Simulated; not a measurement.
**Bi3Mo: from a guess to a relaxed structure**

Aim: relax a trial structure of Bi3Mo and see where it ends.

Computed with an electronic-structure code (DFT PBE, scalar-relativistic, plane waves, PAW, unless a step's input says otherwise).

2 further runs of the same task are left out: 2 that didn't finish.

## Step 1: The starting structure

The structure is cubic, space group Fd-3m (No. 227). The conventional cell has a = 10.261 Å, b = 10.261 Å, c = 10.261 Å, α = 90.00°, β = 90.00°, γ = 90.00°. Bi (site symmetry -3m) has 2 Bi at 2.22 Å as nearest neighbours. Around Bi (site symmetry -43m) lie 4 Bi at 2.22 Å. Around Mo (site symmetry -43m) lie 16 Bi at 4.25 to 4.44 Å and 4 Mo at 4.44 Å.

As a file:

```
Bi Mo
1.0
     0.00000    5.13060    5.13060
     5.13060    0.00000    5.13060
     5.13060    5.13060    0.00000
Bi Mo
6 2
Direct
  0.12500 0.12500 0.12500
  0.12500 0.12500 0.62500
  0.12500 0.62500 0.12500
  0.62500 0.12500 0.12500
  0.00000 0.00000 0.00000
  0.25000 0.25000 0.25000
  0.75000 0.75000 0.75000
  0.50000 0.50000 0.50000
```

A structure generator made this guess: random cell by space group and Wyckoff sites (Fd-3m, No. 227). The dimensions are guesses.

## Step 2: The guess as it stands, on a coarse mesh

input.yaml

```yaml
crystal:
  lattice:
    - [0.0, 5.13060109, 5.13060109]
    - [5.13060109, 0.0, 5.13060109]
    - [5.13060109, 5.13060109, 0.0]
  atoms:
    - { symbol: Bi, position: [0.125, 0.125, 0.125] }
    - { symbol: Bi, position: [0.125, 0.125, 0.625] }
    - { symbol: Bi, position: [0.125, 0.625, 0.125] }
    - { symbol: Bi, position: [0.625, 0.125, 0.125] }
    - { symbol: Bi, position: [0.0, 0.0, 0.0] }
    - { symbol: Bi, position: [0.25, 0.25, 0.25] }
    - { symbol: Mo, position: [0.75, 0.75, 0.75] }
    - { symbol: Mo, position: [0.5, 0.5, 0.5] }
basis:
  ecutwfc: 420
kpoints:
  mp_grid: { grid: [4, 4, 4] }
hamiltonian:
  xc: pbe
scf:
  occupations: { method: gaussian, width: 0.1 }
  lower_state_search: "off"
output:
  forces: true
  stress: true
  eigenvalues: true
```

Started as:

```
$ dft run input.yaml --threads 1 --pin off --max-ram 2560MiB --backend cpu --events-out ev --progress --plain --runs-dir out
```

The program printed, shortened:

```text
[...]
SCF converged after 8 iterations
Free energy (F): -84234.374785 eV
[...]
E sigma→0 (E₀):  -84234.305921 eV
Entropy (-TS):   -0.137727 eV (-17.216 meV/atom)
Fermi energy:    9.996311 eV
[...]
--- Forces (eV/Å), atoms counted from 1 ---
  atom   1  Bi     0.00000000    -0.00000000     0.00000000
  atom   2  Bi     0.00000000    -0.00000000     0.00000000
  atom   3  Bi     0.00000000    -0.00000000    -0.00000000
  atom   4  Bi     0.00000000     0.00000000    -0.00000000
  atom   5  Bi     0.00000000     0.00000000     0.00000000
  atom   6  Bi     0.00000000     0.00000000    -0.00000000
  atom   7  Mo     0.00000000    -0.00000000     0.00000000
  atom   8  Mo     0.00000000     0.00000000     0.00000000
[...]
--- Stress (GPa, compression-positive) ---
       60.147091       0.000000       0.000000
        0.000000      60.147091       0.000000
        0.000000      -0.000000      60.147091
  P = ⅓ Tr σ = 60.1471 GPa (601.471 kbar)
--- Band table (eV; the first three rows and the last of 8) ---
[...]
```

Wall time 8.4 s (1 thread of Arm Neoverse V2, shared host); peak memory 0.55 GiB.

From the probe: pressure 60.1 GPa, largest force 0.00 eV/Å, gap on this mesh none (metal). A cheap, loose relaxation comes first.

[end of part 1 of 4]
